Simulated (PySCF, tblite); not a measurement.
# C8H5F3O2: deprotonation, NMR shifts, part 2 of 4

tblite 0.8.0 and PySCF 2.14.0. Atoms count from 0. Earlier steps stand in the parts before.

### Step 12. Geometry optimisation with GFN2-xTB

This step treats C₈H₄F₃O₂−, `[O-]/C(O)=C1\C=C=C(C(F)(F)F)C=C1`.

Job settings and geometry (Å):

```
{"job": {"kind": "relax", "xc": "GFN2-xTB", "basis": "xTB"}, "charge": -1, "multiplicity": 1}
O      3.546400    -0.676000    -0.525700
C      2.796300     0.029800     0.129800
O      3.294000     0.882800     1.060800
C      1.319200     0.020000     0.052800
C      0.720800    -0.874200    -0.828200
C     -0.669900    -0.923600    -0.958100
C     -1.447100    -0.089800    -0.154500
C     -2.932800    -0.129300    -0.299600
F     -3.389200    -1.404000    -0.354400
F     -3.585100     0.474500     0.703700
F     -3.335500     0.454900    -1.450200
C     -0.866400     0.773300     0.767400
C      0.517900     0.831700     0.893400
H      4.250500     0.828900     1.028000
H      1.356900    -1.488700    -1.453700
H     -1.489200     1.420200     1.414600
H      1.003100     1.514000     1.590900
```

What it wrote:

```text
step      E/eV     max force
  0   -1133.69512    1.938
  1   -1133.81739    0.984
  2   -1133.86389    0.513
  3   -1133.87814    0.398
  4   -1133.88587    0.238
  5   -1133.88926    0.160
  6   -1133.89140    0.127
  7   -1133.89287    0.085
  8   -1133.89349    0.070
  9   -1133.89387    0.048
 10   -1133.89428    0.055
 11   -1133.89480    0.054
 12   -1133.89532    0.055
 13   -1133.89581    0.057
 14   -1133.89629    0.063
 15   -1133.89678    0.059
 16   -1133.89724    0.049
 17   -1133.89766    0.057
 18   -1133.89810    0.061
 19   -1133.89868    0.064
 20   -1133.89935    0.079
 21   -1133.89998    0.068
 22   -1133.90047    0.063
 23   -1133.90098    0.067
 24   -1133.90184    0.097
 25   -1133.90328    0.123
 26   -1133.90521    0.147
 27   -1133.90738    0.139
 28   -1133.90960    0.125
 29   -1133.91196    0.135
 30   -1133.91533    0.154
 31   -1133.91911    0.142
 32   -1133.92194    0.115
 33   -1133.92344    0.118
 34   -1133.92466    0.132
 35   -1133.92606    0.105
 36   -1133.92942    0.097
 37   -1133.93061    0.104
 38   -1133.93241    0.097
 39   -1133.93374    0.077
 40   -1133.93525    0.087
 41   -1133.93642    0.079
 42   -1133.93754    0.082
 43   -1133.93867    0.082
 44   -1133.93995    0.081
 45   -1133.94128    0.098
 46   -1133.94253    0.089
 47   -1133.94351    0.065
 48   -1133.94417    0.072
 49   -1133.94452    0.052
 50   -1133.94479    0.042
 51   -1133.94496    0.034
 52   -1133.94513    0.029
 53   -1133.94525    0.035
 54   -1133.94541    0.037
 55   -1133.94552    0.027
 56   -1133.94563    0.023
 57   -1133.94575    0.026
 58   -1133.94586    0.029
 59   -1133.94594    0.023
 60   -1133.94602    0.025
 61   -1133.94611    0.027
 62   -1133.94620    0.026
 63   -1133.94628    0.023
 64   -1133.94633    0.015
 65   -1133.94636    0.011
 66   -1133.94639    0.013
 67   -1133.94641    0.013
 68   -1133.94643    0.011
 69   -1133.94644    0.010
 70   -1133.94646    0.013
 71   -1133.94649    0.018
 72   -1133.94653    0.018
 73   -1133.94657    0.015
 74   -1133.94662    0.015
 75   -1133.94669    0.025
 76   -1133.94683    0.044
 77   -1133.94707    0.058
 78   -1133.94740    0.049
 79   -1133.94768    0.045
 80   -1133.94793    0.037
 81   -1133.94817    0.052
 82   -1133.94843    0.055
 83   -1133.94866    0.039
 84   -1133.94880    0.021
 85   -1133.94887    0.037
 86   -1133.94893    0.023
 87   -1133.94897    0.018
 88   -1133.94903    0.018
 89   -1133.94909    0.023
 90   -1133.94921    0.033
 91   -1133.94937    0.039
 92   -1133.94954    0.038
 93   -1133.94965    0.028
 94   -1133.94973    0.031
 95   -1133.94979    0.021
 96   -1133.94984    0.023
 97   -1133.94988    0.021
 98   -1133.94994    0.026
 99   -1133.95001    0.035
100   -1133.95012    0.039
101   -1133.95022    0.027
102   -1133.95031    0.031
103   -1133.95043    0.036
104   -1133.95068    0.053
105   -1133.95118    0.101
106   -1133.94890    0.346
107   -1133.95230    0.109
108   -1133.95312    0.106
109   -1133.94492    0.564
110   -1133.95482    0.068
111   -1133.95582    0.049
112   -1133.94854    0.538
113   -1133.95697    0.034
114   -1133.95768    0.036
115   -1133.95506    0.360
116   -1133.95851    0.035
117   -1133.95889    0.045
118   -1133.95927    0.148
119   -1133.95961    0.081
120   -1133.95993    0.051
121   -1133.96070    0.023
122   -1133.96108    0.036
123   -1133.96131    0.044
124   -1133.96172    0.042
125   -1133.96196    0.043
126   -1133.96216    0.042
127   -1133.96235    0.041
128   -1133.96258    0.042
129   -1133.96282    0.032
130   -1133.96301    0.072
131   -1133.96319    0.031
132   -1133.96335    0.023
133   -1133.96354    0.029
134   -1133.96368    0.025
135   -1133.96388    0.031
136   -1133.96397    0.042
137   -1133.96417    0.032
138   -1133.96437    0.028
139   -1133.96467    0.049
140   -1133.96473    0.033
141   -1133.96482    0.020
142   -1133.96488    0.022
143   -1133.96490    0.016
144   -1133.96492    0.011
145   -1133.96493    0.008
```

Relaxation path: (not every step is listed) (the energy doesn't fall at every step)

```csv
step,energy from step 0 (eV),largest force (eV/Å)
0,0.0000,1.9379
1,-0.1223,0.9838
2,-0.1688,0.5128
3,-0.1830,0.3984
4,-0.1907,0.2380
5,-0.1941,0.1597
6,-0.1963,0.1266
7,-0.1977,0.0854
8,-0.1984,0.0701
21,-0.2049,0.0682
34,-0.2295,0.1318
47,-0.2484,0.0653
60,-0.2509,0.0245
73,-0.2514,0.0154
86,-0.2538,0.0232
99,-0.2549,0.0350
112,-0.2534,0.5385
125,-0.2668,0.0434
138,-0.2692,0.0284
140,-0.2696,0.0328
141,-0.2697,0.0196
142,-0.2698,0.0220
143,-0.2698,0.0164
144,-0.2698,0.0110
145,-0.2698,0.0081
```

Close pairs (by a distance rule), those that changed most:

```csv
bond,before (Å),after (Å),change (Å)
C1–C3,1.479,1.442,-0.037
C7–F9,1.340,1.372,+0.031
C11–H15,1.107,1.085,-0.022
C1–O2,1.357,1.380,+0.022
C11–C12,1.391,1.372,-0.020
C3–C4,1.391,1.407,+0.017
C6–C11,1.390,1.407,+0.017
C7–F10,1.352,1.368,+0.016
```

The next job starts from the end point, and lists it.

### Step 13. Infrared spectrum with GFN2-xTB

Job settings and geometry (Å):

```
{"job": {"kind": "ir", "xc": "GFN2-xTB", "basis": "xTB"}, "charge": -1, "multiplicity": 1}
O      3.535801    -0.430309    -0.739517
C      2.758141     0.115345     0.028744
O      3.276020     0.886093     1.049024
C      1.320727    -0.003164     0.048861
C      0.696344    -1.123770    -0.530096
C     -0.677123    -1.191510    -0.739361
C     -1.410247    -0.179070    -0.121325
C     -2.877701    -0.095345    -0.342138
F     -3.381308    -0.978559    -1.221085
F     -3.620615    -0.278224     0.796316
F     -3.295993     1.125760    -0.794252
C     -0.844998     0.776642     0.742140
C      0.519863     0.912176     0.755758
H      4.239803     0.860585     0.964504
H      1.336087    -1.925057    -0.883870
H     -1.476276     1.444648     1.317865
H      0.991342     1.728302     1.285535
```

What it wrote:

```text
mode    cm-1     km/mol
  1      20.2      2.64
  2      47.6      1.08
  3      73.2      0.18
  4     119.2      0.44
  5     167.6      0.80
  6     196.0      0.59
  7     243.9      2.16
  8     273.4     54.92
  9     357.6     15.50
 10     369.5      3.09
 11     421.4      1.98
 12     446.9     43.64
 13     487.0      4.17
 14     518.9      9.54
 15     521.2     53.65
 16     548.2     63.18
 17     578.7     49.91
 18     598.4      6.40
 19     657.0     35.69
 20     684.0     14.19
 21     700.9     80.38
 22     787.7    104.80
 23     799.2     19.57
 24     849.0     33.73
 25     884.1      2.86
 26     930.2    322.72
 27     937.3    492.83
 28     999.6    327.18
 29    1046.6    150.10
 30    1071.1    233.53
 31    1144.4     95.15
 32    1151.8     12.42
 33    1217.0    151.31
 34    1226.3    147.51
 35    1274.8     34.52
 36    1315.7      4.16
 37    1341.6     39.89
 38    1388.1    193.39
 39    1466.1     19.99
 40    1540.3     71.67
 41    1699.3    794.20
 42    3008.2    110.54
 43    3018.5     90.37
 44    3059.5     63.17
 45    3480.8     13.26
ZPE 261.194  H(298)-E 294.059  G(298)-E 162.771 kJ/mol  S 440.34 J/(mol K)
```

Which atoms move in the most intense modes:

```csv
cm⁻¹,km/mol,atoms
930,322.7,"C7 73 %, F9 11 %"
937,492.8,"C12 20 %, C4 14 %"
1000,327.2,C7 63 %
1047,150.1,"C1 25 %, O2 18 %, C4 12 %"
1071,233.5,"C7 31 %, F8 12 %, C6 11 %"
1217,151.3,"H14 40 %, H15 10 %"
1388,193.4,"C3 26 %, C6 18 %, C5 16 %, C4 12 %"
1699,794.2,"C1 63 %, O0 30 %"
```

### Step 14. Relaxing the molecule at PBE0-D3(BJ)/ma-def2-SVP

This step treats C8H4F3O2−, `[O-]/C(O)=C1\C=C=C(C(F)(F)F)C=C1`.

The job, as its differences from that of step 13:

```diff
@@ -1,2 +1,2 @@
-{"job": {"kind": "ir", "xc": "GFN2-xTB", "basis": "xTB"}, "charge": -1, "multiplicity": 1}
+{"job": {"xc": "PBE0", "basis": "ma-def2-SVP", "d3": "d3bj", "grid": 1, "kind": "geom"}, "charge": -1, "multiplicity": 1}
 O      3.535801    -0.430309    -0.739517
```

What it wrote:

```text
step   0  E = -755.94205956  max force = 0.029656
step   1  E = -755.94619544  max force = 0.008209
step   2  E = -755.94675022  max force = 0.003546
step   3  E = -755.94686983  max force = 0.004585
step   4  E = -755.94707266  max force = 0.003160
step   5  E = -755.94710014  max force = 0.001950
step   6  E = -755.94719432  max force = 0.000831
step   7  E = -755.94722894  max force = 0.000642
step   8  E = -755.94725946  max force = 0.000716
step   9  E = -755.94728528  max force = 0.000635
step  10  E = -755.94729574  max force = 0.000818
step  11  E = -755.94730592  max force = 0.000361
optimisation converged
```

It took 6.5 min on 1 thread of Intel Xeon Platinum 8488C, shared host; peak memory 1.3 GiB.

The steps of the relaxation:

```csv
step,energy from step 0 (eV),largest force component (eV/Å)
0,0.0000,1.5250
1,-0.1125,0.4221
2,-0.1276,0.1823
3,-0.1309,0.2358
4,-0.1364,0.1625
5,-0.1372,0.1003
6,-0.1397,0.0427
7,-0.1407,0.0330
8,-0.1415,0.0368
9,-0.1422,0.0327
10,-0.1425,0.0421
11,-0.1428,0.0186
```

Distances of close pairs at the start and the end, largest changes first:

```csv
bond,before (Å),after (Å),change (Å)
C1–C3,1.442,1.472,+0.030
C4–C5,1.391,1.417,+0.026
C6–C7,1.486,1.509,+0.022
C1–O2,1.380,1.361,-0.019
C7–F8,1.344,1.327,-0.017
C4–H14,1.085,1.098,+0.014
C11–C12,1.372,1.384,+0.013
C5–C6,1.394,1.406,+0.012
```

The next job starts from the end point, and lists it.

```csv
at the end point,value
point group (found at 0.08 Å tolerance),C1
"rotational constants (GHz, main isotopes)","2.342, 0.374, 0.342"
```

### Step 15. Single point (C8H4F3O2−, [O-]/C(O)=C1\C=C=C(C(F)(F)F)C=C1): wB97X-D3(BJ)/ma-def2-SVP

Geometry: PBE0-D3(BJ)/ma-def2-SVP.

Job settings and geometry (Å):

```
{"job": {"kind": "sp", "xc": "wB97X", "basis": "ma-def2-SVP", "d3": "d3bj", "grid": 2}, "charge": -1, "multiplicity": 1}
O      3.581529    -0.679898    -0.398034
C      2.790117     0.044402     0.170026
O      3.257063     1.018263     0.997489
C      1.321914    -0.005316     0.070113
C      0.716639    -1.033352    -0.671699
C     -0.680649    -1.190395    -0.849641
C     -1.408585    -0.184496    -0.189143
C     -2.916045    -0.193345    -0.251559
F     -3.439012    -1.049106    -1.120755
F     -3.475043    -0.487465     0.957062
F     -3.425313     1.031490    -0.571593
C     -0.854679     0.861990     0.579133
C      0.519710     0.958325     0.712733
H      4.219666     0.936792     0.956313
H      1.406975    -1.753729    -1.131069
H     -1.497095     1.604108     1.066132
H      0.975950     1.760523     1.295259
```

What it wrote:

```text
coarse grid: 16600 points
cycle   1  E = -756.4259563675  dE =  2.824e+00  |g| = 1.307e+00  |ddm| = 9.560e+00
cycle   2  E = -756.3793948921  dE =  4.656e-02  |g| = 1.513e+00  |ddm| = 1.318e+01
cycle   3  E = -756.7783027872  dE = -3.989e-01  |g| = 1.680e-01  |ddm| = 6.067e+00
cycle   4  E = -756.7830299012  dE = -4.727e-03  |g| = 8.330e-02  |ddm| = 8.573e-01
cycle   5  E = -756.7844259665  dE = -1.396e-03  |g| = 1.711e-02  |ddm| = 7.937e-01
cycle   6  E = -756.7845122275  dE = -8.626e-05  |g| = 5.854e-03  |ddm| = 4.521e-01
cycle   7  E = -756.7845276156  dE = -1.539e-05  |g| = 1.753e-03  |ddm| = 2.475e-01
cycle   8  E = -756.7845302994  dE = -2.684e-06  |g| = 8.530e-04  |ddm| = 1.632e-01
final grid: 168384 points
cycle   9  E = -756.9074215428  dE = -3.990e-05  |g| = 7.230e-03  |ddm| = 2.050e-01
cycle  10  E = -756.9074205454  dE =  9.973e-07  |g| = 7.859e-03  |ddm| = 3.586e-02
cycle  11  E = -756.9074309724  dE = -1.043e-05  |g| = 7.098e-04  |ddm| = 1.370e-02
cycle  12  E = -756.9074310653  dE = -9.290e-08  |g| = 3.720e-04  |ddm| = 4.994e-03
cycle  13  E = -756.9074311022  dE = -3.689e-08  |g| = 9.593e-05  |ddm| = 2.605e-03
cycle  14  E = -756.9074311066  dE = -4.402e-09  |g| = 3.989e-05  |ddm| = 8.217e-04
converged SCF energy = -756.9074311066
```

Run time: 35 s. Hardware: 1 thread of Intel Xeon Platinum 8488C, shared host; peak memory 1.2 GiB.

### Step 16. Single point (C₈H₄F₃O₂−, [O-]/C(O)=C1\C=C=C(C(F)(F)F)C=C1): wB97X-D3(BJ)/ma-def2-SVP in water

Geometry: PBE0-D3(BJ)/ma-def2-SVP.

The job, as its differences from that of step 15:

```diff
@@ -1,2 +1,2 @@
-{"job": {"kind": "sp", "xc": "wB97X", "basis": "ma-def2-SVP", "d3": "d3bj", "grid": 2}, "charge": -1, "multiplicity": 1}
+{"job": {"kind": "sp", "xc": "wB97X", "basis": "ma-def2-SVP", "d3": "d3bj", "grid": 2, "solvent": "water"}, "charge": -1, "multiplicity": 1}
 O      3.581529    -0.679898    -0.398034
```

What it wrote:

```text
final grid: 168384 points
cycle   1  E = -756.9963403285  dE = -4.578e-03  |g| = 4.679e-02  |ddm| = 9.810e+00
cycle   2  E = -756.9969148058  dE = -5.745e-04  |g| = 3.964e-02  |ddm| = 2.390e+00
cycle   3  E = -756.9973494824  dE = -4.347e-04  |g| = 9.872e-03  |ddm| = 4.796e-01
cycle   4  E = -756.9974174539  dE = -6.797e-05  |g| = 5.704e-03  |ddm| = 7.572e-01
cycle   5  E = -756.9974343262  dE = -1.687e-05  |g| = 1.665e-03  |ddm| = 3.159e-01
cycle   6  E = -756.9974365602  dE = -2.234e-06  |g| = 6.535e-04  |ddm| = 5.185e-02
cycle   7  E = -756.9974369813  dE = -4.211e-07  |g| = 2.482e-04  |ddm| = 1.440e-02
cycle   8  E = -756.9974370343  dE = -5.297e-08  |g| = 9.693e-05  |ddm| = 9.838e-03
cycle   9  E = -756.9974370422  dE = -7.894e-09  |g| = 4.421e-05  |ddm| = 3.143e-03
converged SCF energy = -756.9974370422
```

Wall time 33 s (1 thread of Intel Xeon Platinum 8488C, shared host); peak memory 1.6 GiB.

### Step 17. Relaxing the molecule with GFN2-xTB

This step treats C8H4F3O2−, `O=C(O)c1[c-]cc(C(F)(F)F)cc1`.

Job settings and geometry (Å):

```
{"job": {"kind": "relax", "xc": "GFN2-xTB", "basis": "xTB"}, "charge": -1, "multiplicity": 1}
O      3.546400    -0.676000    -0.525700
C      2.796300     0.029800     0.129800
O      3.294000     0.882800     1.060800
C      1.319200     0.020000     0.052800
C      0.720800    -0.874200    -0.828200
C     -0.669900    -0.923600    -0.958100
C     -1.447100    -0.089800    -0.154500
C     -2.932800    -0.129300    -0.299600
F     -3.389200    -1.404000    -0.354400
F     -3.585100     0.474500     0.703700
F     -3.335500     0.454900    -1.450200
C     -0.866400     0.773300     0.767400
C      0.517900     0.831700     0.893400
H      4.250500     0.828900     1.028000
H     -1.137800    -1.589800    -1.656400
H     -1.489200     1.420200     1.414600
H      1.003100     1.514000     1.590900
```

What it wrote:

```text
step      E/eV     max force
  0   -1133.50446    2.509
  1   -1133.65115    1.191
  2   -1133.70615    0.674
  3   -1133.73290    0.449
  4   -1133.74371    0.390
  5   -1133.74821    0.176
  6   -1133.75054    0.139
  7   -1133.75293    0.128
  8   -1133.75411    0.136
  9   -1133.75549    0.113
 10   -1133.75670    0.116
 11   -1133.75803    0.103
 12   -1133.75914    0.092
 13   -1133.76011    0.095
 14   -1133.76097    0.090
 15   -1133.76177    0.082
 16   -1133.76251    0.072
 17   -1133.76323    0.074
 18   -1133.76385    0.077
 19   -1133.76424    0.053
 20   -1133.76442    0.031
 21   -1133.76452    0.028
 22   -1133.76461    0.031
 23   -1133.76470    0.029
 24   -1133.76478    0.020
 25   -1133.76484    0.020
 26   -1133.76491    0.026
 27   -1133.76498    0.025
 28   -1133.76504    0.018
 29   -1133.76509    0.015
 30   -1133.76512    0.012
 31   -1133.76515    0.011
 32   -1133.76516    0.008
 33   -1133.76539    0.387
 34   -1133.76821    0.183
 35   -1133.76933    0.084
 36   -1133.76963    0.047
 37   -1133.76977    0.037
 38   -1133.76985    0.025
 39   -1133.76994    0.022
 40   -1133.77004    0.029
 41   -1133.77015    0.035
 42   -1133.77029    0.029
 43   -1133.77043    0.033
 44   -1133.77056    0.032
 45   -1133.77066    0.029
 46   -1133.77076    0.027
 47   -1133.77089    0.035
 48   -1133.77107    0.037
 49   -1133.77126    0.029
 50   -1133.77141    0.030
 51   -1133.77152    0.031
 52   -1133.77163    0.028
 53   -1133.77175    0.027
 54   -1133.77188    0.029
 55   -1133.77200    0.029
 56   -1133.77212    0.027
 57   -1133.77229    0.033
 58   -1133.77249    0.036
 59   -1133.77270    0.037
 60   -1133.77289    0.038
 61   -1133.77312    0.042
 62   -1133.77345    0.047
 63   -1133.77399    0.070
 64   -1133.77471    0.084
 65   -1133.77552    0.073
 66   -1133.77639    0.068
 67   -1133.77710    0.068
 68   -1133.77756    0.048
 69   -1133.77784    0.028
 70   -1133.77801    0.027
 71   -1133.77813    0.024
 72   -1133.77822    0.023
 73   -1133.77828    0.017
 74   -1133.77831    0.019
 75   -1133.77835    0.015
 76   -1133.77838    0.018
 77   -1133.77841    0.012
 78   -1133.77843    0.015
 79   -1133.77845    0.012
 80   -1133.77846    0.011
 81   -1133.77848    0.012
 82   -1133.77850    0.010
 83   -1133.77851    0.012
 84   -1133.77854    0.014
 85   -1133.77856    0.014
 86   -1133.77859    0.015
 87   -1133.77862    0.015
 88   -1133.77866    0.016
 89   -1133.77871    0.018
 90   -1133.77877    0.020
 91   -1133.77882    0.018
 92   -1133.77887    0.016
 93   -1133.77891    0.014
 94   -1133.77894    0.011
 95   -1133.77896    0.015
 96   -1133.77899    0.020
 97   -1133.77905    0.021
 98   -1133.77913    0.022
 99   -1133.77922    0.021
100   -1133.77928    0.017
101   -1133.77932    0.011
102   -1133.77934    0.009
```

Relaxation path: (not every step is listed)

```csv
step,energy from step 0 (eV),largest force (eV/Å)
0,0.0000,2.5093
1,-0.1467,1.1915
2,-0.2017,0.6741
3,-0.2284,0.4490
4,-0.2392,0.3904
5,-0.2437,0.1758
6,-0.2461,0.1386
7,-0.2485,0.1284
8,-0.2496,0.1358
16,-0.2580,0.0724
24,-0.2603,0.0199
32,-0.2607,0.0083
40,-0.2656,0.0295
48,-0.2666,0.0369
56,-0.2677,0.0270
64,-0.2702,0.0845
72,-0.2738,0.0234
80,-0.2740,0.0112
88,-0.2742,0.0157
96,-0.2745,0.0195
97,-0.2746,0.0209
98,-0.2747,0.0225
99,-0.2748,0.0208
100,-0.2748,0.0170
101,-0.2749,0.0110
102,-0.2749,0.0093
```

Distances of close pairs at the start and the end, largest changes first:

```csv
bond,before (Å),after (Å),change (Å)
C1–C3,1.479,1.448,-0.031
C1–O2,1.357,1.383,+0.026
C3–C4,1.391,1.415,+0.025
C11–H15,1.107,1.083,-0.024
C11–C12,1.391,1.374,-0.017
C7–F9,1.340,1.357,+0.016
C5–H14,1.073,1.087,+0.014
C7–F10,1.352,1.365,+0.013
```

The next job starts from the end point, and lists it.

### Step 18. Vibrational analysis with GFN2-xTB

Job settings and geometry (Å):

```
{"job": {"kind": "ir", "xc": "GFN2-xTB", "basis": "xTB"}, "charge": -1, "multiplicity": 1}
O      3.601946    -0.609553    -0.454977
C      2.752687     0.065156     0.096817
O      3.175882     1.157119     0.832194
C      1.316169    -0.118079     0.097793
C      0.743355    -1.003973    -0.845447
C     -0.654260    -1.064699    -0.816727
C     -1.429688    -0.154132    -0.097543
C     -2.885513    -0.031409    -0.358973
F     -3.518549    -1.219727    -0.537766
F     -3.589995     0.583062     0.624098
F     -3.188451     0.676994    -1.485686
C     -0.826689     0.632949     0.888918
C      0.538421     0.584714     1.039478
H      4.140777     1.186338     0.762468
H     -1.165747    -1.786020    -1.448235
H     -1.435409     1.258852     1.529245
H      1.009528     1.108022     1.862326
```

What it wrote:

```text
mode    cm-1     km/mol
  1      -7.9      1.75
  2      39.8      1.09
  3      57.6      0.26
  4     129.2      0.78
  5     165.4      3.28
  6     209.0      5.90
  7     235.1     12.21
  8     265.3      4.91
  9     344.9      1.69
 10     366.8      8.14
 11     424.2      5.16
 12     448.3     25.59
 13     482.2     19.18
 14     514.6      1.14
 15     520.0     16.50
 16     555.7     81.53
 17     580.8      9.93
 18     603.6      4.47
 19     653.3     47.64
 20     682.8     14.50
 21     713.4     73.98
 22     783.4     16.02
 23     799.4     29.58
 24     844.5     12.10
 25     879.0      0.86
 26     939.9    122.21
 27     956.0    332.02
 28     998.0    286.58
 29    1023.1    339.22
 30    1064.3    230.41
 31    1136.9    115.80
 32    1166.8      6.54
 33    1207.5    126.68
 34    1230.8    135.35
 35    1257.4     82.74
 36    1300.7      8.36
 37    1336.6      9.46
 38    1387.2     83.55
 39    1478.6     33.74
 40    1527.1      5.61
 41    1713.2    694.76
 42    2993.8    150.37
 43    3024.0     42.58
 44    3043.3    104.73
 45    3479.6      6.77
ZPE 260.613  H(298)-E 293.681  G(298)-E 160.879 kJ/mol  S 445.42 J/(mol K)
```

Which atoms move in the most intense modes:

```csv
cm⁻¹,km/mol,atoms
956,332.0,"C7 75 %, F10 15 %"
998,286.6,"C7 75 %, F9 12 %"
1023,339.2,"C1 39 %, O2 28 %"
1064,230.4,"C7 33 %, C11 13 %, C5 11 %"
1208,126.7,"H14 32 %, C6 15 %, C7 10 %"
1231,135.3,"H16 28 %, C7 21 %, C6 20 %, C4 11 %"
1713,694.8,"C1 63 %, O0 32 %"
2994,150.4,H14 93 %
```

(Part 2 of 4 ends here.)
